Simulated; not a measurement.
**YCo2: a trial structure relaxed**

Where does YCo2 go from the start given, fluorite type (Fm-3m, No. 225)?

Program: an electronic-structure code. Level of theory: DFT PBE, scalar-relativistic, plane waves, PAW. These are calculated values, not measurements.

## 1. Starting point

The structure is cubic, space group Fm-3m (No. 225). The conventional cell has a = 5.708 Å, b = 5.708 Å, c = 5.708 Å, α = 90.00°, β = 90.00°, γ = 90.00°. Around Y (site symmetry m-3m) lie 8 Co at 2.47 Å. Around Co (site symmetry -43m) lie 4 Y at 2.47 Å.

Structure file:

```cif
data_structure
_symmetry_space_group_name_H-M 'Fm-3m'
_symmetry_Int_Tables_number 225
_cell_length_a 5.7082
_cell_length_b 5.7082
_cell_length_c 5.7082
_cell_angle_alpha 90.000
_cell_angle_beta 90.000
_cell_angle_gamma 90.000
_cell_volume 185.99
loop_
_atom_site_label
_atom_site_type_symbol
_atom_site_symmetry_multiplicity
_atom_site_Wyckoff_symbol
_atom_site_fract_x
_atom_site_fract_y
_atom_site_fract_z
_atom_site_occupancy
Y1 Y 4 a 0.00000 0.00000 0.00000 1
Co1 Co 8 c 0.25000 0.75000 0.75000 1
```

## 2. A first look at the start

input.yaml reads:

```yaml
crystal:
  lattice:
    - [0.0, 2.8540889658, 2.8540889658]
    - [2.8540889658, 0.0, 2.8540889658]
    - [2.8540889658, 2.8540889658, 0.0]
  atoms:
    - { symbol: "Y", position: [0.0, 0.0, 0.0] }
    - { symbol: Co, position: [0.25, 0.25, 0.25], spin: 3.0 }
    - { symbol: Co, position: [0.75, 0.75, 0.75], spin: 3.0 }
basis:
  ecutwfc: 420
kpoints:
  mp_grid: { grid: [6, 6, 6] }
hamiltonian:
  xc: pbe
scf:
  occupations: { method: gaussian, width: 0.1 }
  lower_state_search: "off"
output:
  forces: true
  stress: true
  eigenvalues: true
  populations: true
magnetization:
  spin_polarized: true
```

Run with:

```console
> dft run input.yaml --threads 1 --pin off --max-ram 2560MiB --backend cpu --events-out ev --progress --plain --runs-dir out
```

Standard output, cut to the lines that bear on the results:

```text
[...]
SCF converged after 13 iterations
an eigenvalue changed by more than its tolerance at an iteration that met the thresholds in force, so the SCF went on 1 time: the last check found none over its tolerance
Magnetization: 0.8028 μB (22.9014 up, 22.0986 down)
Absolute magnetization: 1.0250 μB (∫|ρ↑−ρ↓|, with the PAW one-centre terms)
Spin contamination: 0.0190 ħ² per cell (⟨S²⟩ above its minimum at these occupations)
Per-site moments (μB) at R_I (Å): [(-0.04516606513493952, 1.0195818389805076), (0.4538888692860688, 1.019581838980508), (0.4538888692860688, 1.0195818389805076)]
Free energy (F): -14097.612502 eV
[...]
E sigma→0 (E₀):  -14097.603299 eV
Entropy (-TS):   -0.018408 eV (-6.136 meV/atom)
Fermi energy:    14.612282 eV
[...]
--- Forces (eV/Å), atoms counted from 1 ---
  atom   1  Y     -0.00000000     0.00000000     0.00000000
  atom   2  Co     0.00000000     0.00000000     0.00000000
  atom   3  Co     0.00000000    -0.00000000    -0.00000000
[...]
--- Stress (GPa, compression-positive) ---
       17.761104      -0.000000      -0.000000
        0.000000      17.761104       0.000000
        0.000000       0.000000      17.761104
  P = ⅓ Tr σ = 17.7611 GPa (177.611 kbar)
--- Band table (eV; the first three rows and the last of 32) ---
[...]
--- Löwdin populations: 3 sites ---
  site symbol       q [e]    m [muB]
     0      Y     11.3448    -0.1114
     1     Co     16.7165     0.4626
     2     Co     16.7165     0.4626
  spilling = 0.004939 (of n_electrons = 45.000000)
```

Wall time 4.1 s (1 thread of Intel Xeon 6975P-C (Granite Rapids), shared host); peak memory 0.36 GiB.

Site by site:

```tsv
atom	moment in the atom's sphere (μB)	Löwdin electrons
Y1	-0.05	11.34
Co2	0.45	16.72
Co3	0.45	16.72
```

The Löwdin counts miss 0.22 of the 45 electrons, which the atomic orbitals do not span, so they are no charges.

The probe gives pressure 17.8 GPa, largest force 0.00 eV/Å, gap on this mesh none (metal). Stress or forces are large, so a loose relaxation on a coarse mesh comes first.

## 3. Rough relaxation on the coarse mesh

input.yaml, as its differences from that of step 2:

```diff
@@ -7,4 +7,4 @@
     - { symbol: "Y", position: [0.0, 0.0, 0.0] }
-    - { symbol: Co, position: [0.25, 0.25, 0.25], spin: 3.0 }
-    - { symbol: Co, position: [0.75, 0.75, 0.75], spin: 3.0 }
+    - { symbol: Co, position: [0.25, 0.25, 0.25], spin: 0.5 }
+    - { symbol: Co, position: [0.75, 0.75, 0.75], spin: 0.5 }
 basis:
@@ -25 +25,6 @@
   spin_polarized: true
+relax:
+  adjacent_minimum: "off"
+  f_tol: 0.04
+  max_steps: 70
+  cell: { stress_tol: 0.4 }
```

Run with:

```console
> dft run input.yaml --threads 1 --pin off --max-ram 2560MiB --backend cpu --events-out ev --progress --plain --runs-dir out
```

Standard output:

```text
Warning: RAYON_NUM_THREADS=1 ignored (pool sized by the plan → 1); use --threads N
Engine: dft, x86_64-unknown-linux-gnu
Pseudopotentials: kind: paw
Pseudopotential: Y, paw, valence charge 11, recommended cutoff 420 eV (normal), Y.paw
Pseudopotential: Co, paw, valence charge 17, recommended cutoff 420 eV (normal), Co.paw
Functional definition: PBE
  parameter kappa = 0.804
  parameter beta = 0.06672455060314922
  exchange = pbe_x(kappa = kappa, mu = beta*pi^2/3)
  correlation = pbe_c(beta = beta)
Crystal: 3 atoms, lattice volume = 46.498 Å³
Basis set: ecut = 420 eV, 893 PW (Γ), exchange–correlation on 54×54×54 points (8 copies of the dense FFT grid, shifted against one another)
Bands: 28, of which v1, the nominal top of the filled ones, is band 23 counted from 1 (22 counted from 0)
Symmetry: 48 space group operations
Space group: Fm-3m (ITA 225), of the structure as read, at distance tolerance 3.6e-5 Å
Magnetic group: BNS 225.116 (UNI 1618), of the structure as read, at distance tolerance 3.6e-5 Å
k-points: 16 of 216
Non-local potential: Y, projectors of the file, l = 0: 3, l = 1: 2, l = 2: 2, l = 3: 1
Non-local potential: Co, projectors of the file, l = 0: 3, l = 1: 2, l = 2: 3, l = 3: 1
PAW form: soft (Blöchl's): semilocal exchange-correlation on the pseudo side does not see the compensation charge
PAW one-centre angular grid: Y, 590 points (default); XC on 64 Gauss nodes
PAW one-centre angular grid: Co, 590 points (default); XC on 64 Gauss nodes
Initial density: superposition of atomic densities (chi_scale 0.1, normalization cell, long waves kept (reshape's long-wave potential 0.00 eV rms))
Starting moments: Σ|m| = 1 μB on 2 of 3 sites
Initial wavefunctions: pseudopotential atomic-orbital guess
Functional: x = pbe(κ = 0.804, μ = 0.2195149727645171), c = pbe(β = 0.06672455060314922)
iter 1 solved again at ethr=1.65e-3 eV; its pass at ethr=3.10e-3 eV (dr2=7.43e-1 eV) is discarded
SCF iter   1: F=—  HF=-14097.749482 eV  |F-HF|=—  |Δ(HF+E_count)|=         —  Δρ=2.48e-2 (↑1.80e-2 ↓2.48e-2)  dr2=7.45e-1  dr2_m=1.56e-2  M=0.752 μB ∫|m|=0.855 μB  β_m=0.30  ethr=1.65e-3  ⟨swp⟩=1.0  Hψ=4313  notcnv=0
preconditioner: auto → Kerker (q_TF=auto, 2.713 Å⁻¹)  [metal: Δε(μ)=0.081 eV  Ē_g=8.782 eV  σ=0.100 eV  W_gap=0.42  n_scr=14 (ndim 8)  ℏωp=28.3 eV  f_vac=0.000  D(μ)=3.74/eV (n_scr^D=58)]
spin=Collinear: Kerker preconditioning applied to the charge; magnetization (m = ρ↑ − ρ↓) channel mixes plain (no charge-response kernel on spin).
SCF iter   2: F=—  HF=-14097.711966 eV  |F-HF|=—  |Δ(HF+E_count)|=   3.75e-2  Δρ=1.75e-2 (↑1.54e-2 ↓1.75e-2)  dr2=3.43e-1  dr2_m=4.74e-3  M=0.781 μB ∫|m|=0.896 μB  β_m=0.30  ethr=1.65e-3  ⟨swp⟩=2.0  Hψ=1059  notcnv=0
preconditioner: auto → none  [insulator: Δε(μ)=0.102 eV  Ē_g=8.757 eV  σ=0.100 eV  W_gap=0.52  n_scr=14 (ndim 8)  ℏωp=28.3 eV  f_vac=0.000  D(μ)=3.80/eV (n_scr^D=58)  ε∞_Penn≈11.4]
SCF iter   3: F=—  HF=-14097.670457 eV  |F-HF|=—  |Δ(HF+E_count)|=   4.15e-2  Δρ=1.86e-2 (↑1.33e-2 ↓1.86e-2)  dr2=4.77e-1  dr2_m=5.77e-3  M=0.733 μB ∫|m|=0.859 μB  β_m=0.30  ethr=7.62e-4  ⟨swp⟩=2.0  Hψ=1290  notcnv=0  defer=11
SCF iter   4: F=—  HF=-14097.611942 eV  |F-HF|=—  |Δ(HF+E_count)|=   5.85e-2  Δρ=5.62e-3 (↑5.62e-3 ↓3.04e-3)  dr2=2.00e-2  dr2_m=1.61e-3  M=0.778 μB ∫|m|=0.910 μB  β_m=1.00  ethr=7.62e-4  ⟨swp⟩=2.1  Hψ=1445  notcnv=0  defer=20
SCF iter   5: F=—  HF=-14097.605129 eV  |F-HF|=—  |Δ(HF+E_count)|=   6.81e-3  Δρ=2.43e-3 (↑2.33e-3 ↓2.43e-3)  dr2=1.60e-3  dr2_m=8.83e-4  M=0.780 μB ∫|m|=0.948 μB  β_m=1.00  ethr=4.45e-5  ⟨swp⟩=2.0  Hψ=1475  notcnv=0  defer=21
SCF iter   6: F=—  HF=-14097.610695 eV  |F-HF|=—  |Δ(HF+E_count)|=   5.57e-3  Δρ=3.81e-3 (↑2.08e-3 ↓3.81e-3)  dr2=1.25e-2  dr2_m=3.26e-4  M=0.785 μB ∫|m|=0.971 μB  β_m=1.00  ethr=3.55e-6  ⟨swp⟩=2.0  Hψ=1728  notcnv=0  defer=21
SCF iter   7: F=—  HF=-14097.611453 eV  |F-HF|=—  |Δ(HF+E_count)|=   7.58e-4  Δρ=2.15e-3 (↑1.45e-3 ↓2.15e-3)  dr2=4.32e-3  dr2_m=5.54e-5  M=0.787 μB ∫|m|=0.979 μB  β_m=1.00  ethr=3.55e-6  ⟨swp⟩=2.3  Hψ=1307  notcnv=0  defer=21
SCF iter   8: F=—  HF=-14097.611695 eV  |F-HF|=—  |Δ(HF+E_count)|=   2.42e-4  Δρ=9.95e-4 (↑5.39e-4 ↓9.95e-4)  dr2=7.85e-4  dr2_m=2.40e-5  M=0.788 μB ∫|m|=0.985 μB  β_m=0.30  ethr=3.55e-6  ⟨swp⟩=1.3  Hψ=877  notcnv=0  defer=21
Mixer restart at iter 8: flushing history
spin-set hold released at iteration 8 (site moments contracting): the magnetisation degrees of freedom join the quasi-Newton model from the next iteration; the mixer history was flushed
SCF iter   9: F=—  HF=-14097.612150 eV  |F-HF|=—  |Δ(HF+E_count)|=   4.56e-4  Δρ=1.22e-3 (↑1.22e-3 ↓9.19e-4)  dr2=1.47e-3  dr2_m=2.24e-5  M=0.788 μB ∫|m|=0.984 μB  β_m=0.27  ethr=1.74e-6  ⟨swp⟩=2.0  Hψ=1177  notcnv=0  defer=21
SCF iter  10: F=—  HF=-14097.612192 eV  |F-HF|=—  |Δ(HF+E_count)|=   4.18e-5  Δρ=1.44e-3 (↑5.75e-4 ↓1.44e-3)  dr2=1.34e-3  dr2_m=8.34e-5  M=0.791 μB ∫|m|=0.992 μB  β_m=0.05  ethr=1.74e-6  ⟨swp⟩=2.0  Hψ=1184  notcnv=0  defer=21
SCF iter  11: F=—  HF=-14097.612160 eV  |F-HF|=—  |Δ(HF+E_count)|=   3.26e-5  Δρ=5.88e-4 (↑1.90e-4 ↓5.88e-4)  dr2=5.07e-5  dr2_m=6.38e-5  M=0.791 μB ∫|m|=0.992 μB  β_m=0.09  ethr=1.74e-6  ⟨swp⟩=2.0  Hψ=955  notcnv=0  defer=21
SCF iter  12: F=—  HF=-14097.612340 eV  |F-HF|=—  |Δ(HF+E_count)|=   1.81e-4  Δρ=4.46e-4 (↑4.02e-4 ↓4.46e-4)  dr2=1.91e-6  dr2_m=7.59e-5  M=0.793 μB ∫|m|=0.997 μB  β_m=0.32  ethr=1.13e-7  ⟨swp⟩=2.1  Hψ=1231  notcnv=0  defer=21
SCF iter  13: F=—  HF=-14097.612502 eV  |F-HF|=—  |Δ(HF+E_count)|=   1.62e-4  Δρ=1.96e-4 (↑1.96e-4 ↓8.84e-5)  dr2=1.25e-5  dr2_m=4.72e-6  M=0.801 μB ∫|m|=1.019 μB  β_m=0.53  ethr=4.24e-9  ⟨swp⟩=3.0  Hψ=1878  notcnv=0  defer=21
SCF iter  14: F=—  HF=-14097.612502 eV  |F-HF|=—  |Δ(HF+E_count)|=   5.50e-7  Δρ=7.97e-5 (↑7.97e-5 ↓4.72e-5)  dr2=2.26e-6  dr2_m=2.71e-7  M=0.803 μB ∫|m|=1.023 μB  β_m=0.66  ethr=4.24e-9  ⟨swp⟩=2.4  Hψ=1556  notcnv=0  defer=21
SCF iter  15: F=—  HF=-14097.612502 eV  |F-HF|=—  |Δ(HF+E_count)|=   2.82e-8  Δρ=1.77e-5 (↑1.02e-5 ↓1.77e-5)  dr2=2.20e-7  dr2_m=3.71e-8  M=0.803 μB ∫|m|=1.025 μB  β_m=0.64  ethr=4.24e-9  ⟨swp⟩=2.0  Hψ=1468  notcnv=0  defer=21
SCF iter  16: F=—  HF=-14097.612502 eV  |F-HF|=—  |Δ(HF+E_count)|=   1.08e-8  Δρ=1.47e-5 (↑8.12e-6 ↓1.47e-5)  dr2=1.50e-7  dr2_m=1.24e-8  M=0.803 μB ∫|m|=1.025 μB  β_m=0.82  ethr=2.22e-10  ⟨swp⟩=7.1  Hψ=3166  notcnv=0
iter 17 did not close the SCF: its close was put off until two iterations running show no level that it waits for move by more than its bar (scf_convergence_deferred on its scf_iter line)
SCF iter  17: F=-14097.612502 eV  HF=-14097.612502 eV  |F-HF|=2.13e-9  |Δ(HF+E_count)|=   1.11e-8  Δρ=2.24e-6 (↑1.08e-6 ↓2.24e-6)  dr2=2.64e-9  dr2_m=3.67e-10  M=0.803 μB ∫|m|=1.025 μB  β_m=0.91  ethr=2.22e-10  ⟨swp⟩=2.5  Hψ=2764  notcnv=0
SCF iter  18: F=-14097.612502 eV  HF=-14097.612502 eV  |F-HF|=9.13e-10  |Δ(HF+E_count)|=  4.91e-10  Δρ=1.09e-6 (↑7.14e-7 ↓1.09e-6)  dr2=1.10e-9  dr2_m=1.84e-11  M=0.803 μB ∫|m|=1.025 μB  ethr=5.86e-12  ⟨swp⟩=1.4  Hψ=2228  notcnv=0
SCF 1 converged in 18 iterations: F = -14097.612502 eV  dr2 = 1.10e-9
relax step   1: F+E_penalty+E_count = -14097.61250248 eV  Δ(F+E_penalty+E_count) = +0.000e0 eV  max|allowed force component| = 4.934e-17 eV/Å  Δτ_max = 0.0000 Å  P = +17.761 GPa  Ω = 46.498 Å³  (18 SCF iters, dr2 threshold 1.00e-7 eV, accepted)
[... from here on, the SCF cycles and remarks between the steps are left out ...]
relax step   2: F+E_penalty+E_count = -14097.99437081 eV  Δ(F+E_penalty+E_count) = -3.819e-1 eV  max|allowed force component| = 3.454e-16 eV/Å  Δτ_max = 0.0000 Å  P = +6.149 GPa  Ω = 51.934 Å³  energy of the carried Pulay correction = -2.131e-3 eV  (12 SCF iters, dr2 threshold 3.00e-7 eV, accepted)
relax step   3: F+E_penalty+E_count = -14098.06952333 eV  Δ(F+E_penalty+E_count) = -7.515e-2 eV  max|allowed force component| = 3.392e-16 eV/Å  Δτ_max = 0.0000 Å  P = +1.073 GPa  Ω = 55.356 Å³  energy of the carried Pulay correction = -3.357e-3 eV  (9 SCF iters, dr2 threshold 3.00e-7 eV, accepted)
relax step   4: F+E_penalty+E_count = -14098.07180093 eV  Δ(F+E_penalty+E_count) = -2.278e-3 eV  max|allowed force component| = 3.331e-16 eV/Å  Δτ_max = 0.0000 Å  P = -0.026 GPa  Ω = 56.138 Å³  energy of the carried Pulay correction = -3.625e-3 eV  (8 SCF iters, dr2 threshold 3.00e-7 eV, accepted)
relax step   5: F+E_penalty+E_count = -14098.09247663 eV  Δ(F+E_penalty+E_count) = -2.068e-2 eV  max|allowed force component| = 3.084e-16 eV/Å  Δτ_max = 0.0000 Å  P = +0.943 GPa  Ω = 56.138 Å³  stress off target by 9.43e-1 GPa  SCF on the basis re-selected at this cell (its energy is not comparable with the rows above)  (8 SCF iters)
relax step   6: F+E_penalty+E_count = -14098.09462751 eV  Δ(F+E_penalty+E_count) = -2.151e-3 eV  max|allowed force component| = 3.084e-16 eV/Å  Δτ_max = 0.0000 Å  P = +0.200 GPa  Ω = 56.821 Å³  energy of the carried Pulay correction = -2.697e-4 eV  (8 SCF iters, dr2 threshold 3.00e-7 eV, accepted)
relax step   7: F+E_penalty+E_count = -14098.09488834 eV  Δ(F+E_penalty+E_count) = -2.608e-4 eV  max|allowed force component| = 3.146e-16 eV/Å  Δτ_max = 0.0000 Å  P = +0.194 GPa  Ω = 56.821 Å³  stress off target by 1.94e-1 GPa  SCF on the basis re-selected at this cell (its energy is not comparable with the rows above)  (6 SCF iters)
basis re-selected at this cell: Δ(F+E_penalty+E_count) = -2.608e-4 eV, ΔP = -0.006 GPa vs the last step (what re-selecting the basis moved, of the pressure what is left beyond the Pulay correction that the steps carried, after the strain that the cell walked since its last selection, with what the two solves' SCF thresholds leave and, on support functions, any second-order correction that the steps lacked; it is no measure of the basis error at this ecutwfc). This SCF's stress stands 1.94e-1 GPa from its target on what of the cell is left free (relax.cell.stress_tol is 4.00e-1 GPa) and its largest allowed force component is 3.15e-16 eV/Å (relax.f_tol is 4.00e-2 eV/Å): within both
SCF converged after 6 iterations
Magnetization: 1.5338 μB (23.2669 up, 21.7331 down)
Absolute magnetization: 2.1347 μB (∫|ρ↑−ρ↓|, with the PAW one-centre terms)
Spin contamination: 0.0907 ħ² per cell (⟨S²⟩ above its minimum at these occupations)
Per-site moments (μB) at R_I (Å): [(-0.11582609369723965, 1.0900541431240662), (0.9139707614175872, 1.0900541431240665), (0.9139707614175866, 1.0900541431240662)]
Free energy (F): -14098.094888 eV
Harris-Foulkes:  -14098.094888 eV  (|F-HF|=3.64e-11)
Internal energy: -14098.059906 eV  (E = F + TS)
E sigma→0 (E₀):  -14098.077397 eV
Entropy (-TS):   -0.034982 eV (-11.661 meV/atom)
Fermi energy:    11.464309 eV
--- Per-component energies (eV) ---
  E_band       = -787.187937
  E_kinetic    = 1220.148577
  E_local      = -8087.203613  (includes V_loc(G=0)·N_el)
  E_nonlocal   = 976.251666
  E_hartree    = 3383.250114
  E_xc         = -488.771913
  E_vxc        = -605.921317  (∫ρ·V_xc dr)
  E_paw        = -5869.994998  (= ΣΔE_a)
  E_vpaw       = -1056.962594  (= ΣTr[D̂ρ^β])
  E_aug_tail   = 0.000179  (compensation charges beyond the density's cutoff)
  E_ewald      = -5231.739917
  E_smearing   = -0.034982  (= −TS)
  E_closure    = -0.000000  (closes the sum)
  Σ components = -14098.094888   (vs F -14098.094888, Δ=0.00e0)
--- Forces (eV/Å), atoms counted from 1 ---
  atom   1  Y     -0.00000000     0.00000000     0.00000000
  atom   2  Co    -0.00000000    -0.00000000    -0.00000000
  atom   3  Co     0.00000000     0.00000000     0.00000000
  max |Σ_I F_I| component: 9.25e-17 eV/Å
--- Stress (GPa, compression-positive) ---
        0.193615      -0.000000      -0.000000
       -0.000000       0.193615      -0.000000
       -0.000000      -0.000000       0.193615
  P = ⅓ Tr σ = 0.1936 GPa (1.936 kbar)
--- Band table (eV; the first three rows and the last of 32) ---
  k-point 0 ↑: bands = ["-83.1237", "-83.1208", "-46.4545", "-46.4545", "-46.4545", "-46.4401", "-46.4401", "-46.4401", "-29.6298", "-9.7711", "-9.7711", "-9.7711", "6.0784", "9.0311", "9.0311", "10.0543", "10.0543", "10.0543", "10.4499", "10.4499", "10.4499", "11.0932", "11.0932", "12.6645", "12.6645", "12.6645", "16.3127", "16.3127"]
[... 3 lines left out ...]
--- Relaxed structure (5 steps of the walk, 5 accepted, 2 SCFs on fresh bases) ---
  F+E_penalty+E_count = -14098.09488834 eV   max|allowed force component| = 3.146e-16 eV/Å   (the final SCF, on the basis selected at the relaxed cell)
  cell:  # Å, volume = 56.8212 Å³
    - [2.3948248554609275e-33, 3.0513602567948923, 3.0513602567948923]
    - [3.0513602567948923, 4.203681927138862e-33, 3.0513602567948923]
    - [3.0513602567948923, 3.0513602567948923, 4.4584505287836415e-33]
  atoms:
    - { symbol: Y, position: [9.709575388027274e-34, -1.3374096601076178e-33, 3.1865401852599235e-35] }
    - { symbol: Co, position: [0.25, 0.25, 0.25] }
    - { symbol: Co, position: [0.75, 0.75, 0.75] }
--- Löwdin populations: 3 sites ---
  site symbol       q [e]    m [muB]
     0      Y     11.1863    -0.3119
     1     Co     16.7831     0.9392
     2     Co     16.7831     0.9392
  spilling = 0.005500 (of n_electrons = 45.000000)
```

It took 19 s on 1 thread of Intel Xeon 6975P-C (Granite Rapids), shared host; peak memory 0.38 GiB.

Step by step:

| step | energy from step 1 (eV/cell) | largest force component (eV/Å) | pressure (GPa) | volume (Å³) |
| --- | --- | --- | --- | --- |
| 1 | 0.0000 | 0.0000 | 17.76 | 46.50 |
| 2 | -0.3819 | 0.0000 | 6.15 | 51.93 |
| 3 | -0.4570 | 0.0000 | 1.07 | 55.36 |
| 4 | -0.4593 | 0.0000 | -0.03 | 56.14 |
| 5 | -0.4800 | 0.0000 | 0.94 | 56.14 |
| 6 | -0.4821 | 0.0000 | 0.20 | 56.82 |
| 7 | -0.4824 | 0.0000 | 0.19 | 56.82 |

Step 1 is the start. Steps 5, 7 each repeat the geometry before them on a plane-wave basis chosen anew, so the energy can jump there without any move.

Lengths and angles in the start's conventional setting:

|  | before | after | change |
| --- | --- | --- | --- |
| a (Å) | 5.708 | 6.103 | +6.9 % |
| b (Å) | 5.708 | 6.103 | +6.9 % |
| c (Å) | 5.708 | 6.103 | +6.9 % |
| volume (Å³/atom) | 15.50 | 18.94 | +22.2 % |
| shortest distance (Å) | 2.472 | 2.643 | +6.9 % |
| space group (0.01 Å) | Fm-3m | Fm-3m | same |

The run keeps the 48 symmetry operations of the start, so it could not have lowered the symmetry.

By site:

```tsv
atom	moment in the atom's sphere (μB)	Löwdin electrons
Y1	-0.12	11.19
Co2	0.91	16.78
Co3	0.91	16.78
```

The Löwdin counts miss 0.25 of the 45 electrons, which the atomic orbitals do not span, so they are no charges.

## 4. Full relaxation

input.yaml reads:

```yaml
crystal:
  lattice:
    - [0.0, 3.0513602568, 3.0513602568]
    - [3.0513602568, 0.0, 3.0513602568]
    - [3.0513602568, 3.0513602568, 0.0]
  atoms:
    - { symbol: "Y", position: [0.0, 0.0, 0.0] }
    - { symbol: Co, position: [0.25, 0.25, 0.25], spin: 1.01 }
    - { symbol: Co, position: [0.75, 0.75, 0.75], spin: 1.01 }
basis:
  ecutwfc: 420
kpoints:
  mp_grid: { grid: [14, 14, 14] }
hamiltonian:
  xc: pbe
scf:
  occupations: { method: gaussian, width: 0.1 }
output:
  forces: true
  stress: true
  eigenvalues: true
  populations: true
magnetization:
  spin_polarized: true
relax:
  adjacent_minimum: "off"
  f_tol: 0.01
  max_steps: 80
  cell: { stress_tol: 0.05 }
```

Run with:

```console
> dft run input.yaml --threads 1 --pin off --max-ram 2560MiB --backend cpu --events-out ev --progress --plain --runs-dir out
```

Standard output, cut to the lines that bear on the results:

```text
Warning: RAYON_NUM_THREADS=1 ignored (pool sized by the plan → 1); use --threads N
[...]
[... 4 set-up lines as earlier in the session ...]
[...]
Crystal: 3 atoms, lattice volume = 56.821 Å³
Basis set: ecut = 420 eV, 1067 PW (Γ), exchange–correlation on 60×60×60 points (8 copies of the dense FFT grid, shifted against one another)
Bands: 29, of which v1, the nominal top of the filled ones, is band 23 counted from 1 (22 counted from 0)
[... 1 set-up line as earlier in the session ...]
Space group: Fm-3m (ITA 225), of the structure as read, at distance tolerance 3.8e-5 Å
Magnetic group: BNS 225.116 (UNI 1618), of the structure as read, at distance tolerance 3.8e-5 Å
k-points: 104 of 2744
[...]
Starting moments: Σ|m| = 2.02 μB on 2 of 3 sites
[...]
        0.000000       0.000000       0.016140
  P = ⅓ Tr σ = 0.0161 GPa (0.161 kbar)
--- Band table (eV; the first three rows and the last of 208) ---
[...]
--- Relaxed structure (2 steps of the walk, 2 accepted, 1 SCFs on fresh bases) ---
  F+E_penalty+E_count = -14098.09344330 eV   max|allowed force component| = 2.220e-16 eV/Å   (the final SCF, on the basis selected at the relaxed cell)
  cell:  # Å, volume = 56.8903 Å³
    - [0.0, 3.052597412860313, 3.052597412860313]
    - [3.052597412860313, -3.1846075205597433e-35, 3.052597412860313]
    - [3.052597412860313, 3.052597412860313, -3.1846075205597433e-35]
  atoms:
    - { symbol: Y, position: [-3.155854737399941e-35, -1.753252631888853e-36, 4.38313157972214e-35] }
    - { symbol: Co, position: [0.25, 0.25, 0.25] }
    - { symbol: Co, position: [0.7500000000000001, 0.7500000000000001, 0.7500000000000001] }
--- Löwdin populations: 3 sites ---
  site symbol       q [e]    m [muB]
     0      Y     11.1886    -0.3255
     1     Co     16.7820     0.9274
     2     Co     16.7820     0.9274
  spilling = 0.005498 (of n_electrons = 45.000000)
```

It took 39 s on 1 thread of Intel Xeon 6975P-C (Granite Rapids), shared host; peak memory 0.58 GiB.

Step by step:

| step | energy from step 1 (eV/cell) | largest force component (eV/Å) | pressure (GPa) | volume (Å³) |
| --- | --- | --- | --- | --- |
| 1 | 0.0000 | 0.0000 | 0.09 | 56.82 |
| 2 | 0.0000 | 0.0000 | 0.02 | 56.89 |
| 3 | 0.0000 | 0.0000 | 0.02 | 56.89 |

Step 1 is the start. Step 3 repeats the geometry before it on a plane-wave basis chosen anew for that cell, so its energy need not be comparable with the rows above.

Lengths and angles in the start's conventional setting:

|  | before | after | change |
| --- | --- | --- | --- |
| a (Å) | 6.103 | 6.105 | 0.0 % |
| b (Å) | 6.103 | 6.105 | 0.0 % |
| c (Å) | 6.103 | 6.105 | 0.0 % |
| volume (Å³/atom) | 18.94 | 18.96 | +0.1 % |
| shortest distance (Å) | 2.643 | 2.644 | 0.0 % |
| space group (0.01 Å) | Fm-3m | Fm-3m | same |

The run keeps the 48 symmetry operations of the start, so it could not have lowered the symmetry.

Site by site:

```tsv
atom	moment in the atom's sphere (μB)	Löwdin electrons
Y1	-0.12	11.19
Co2	0.90	16.78
Co3	0.90	16.78
```

The Löwdin counts miss 0.25 of the 45 electrons, which the atomic orbitals do not span, so they are no charges.

[end of part 1 of 2]
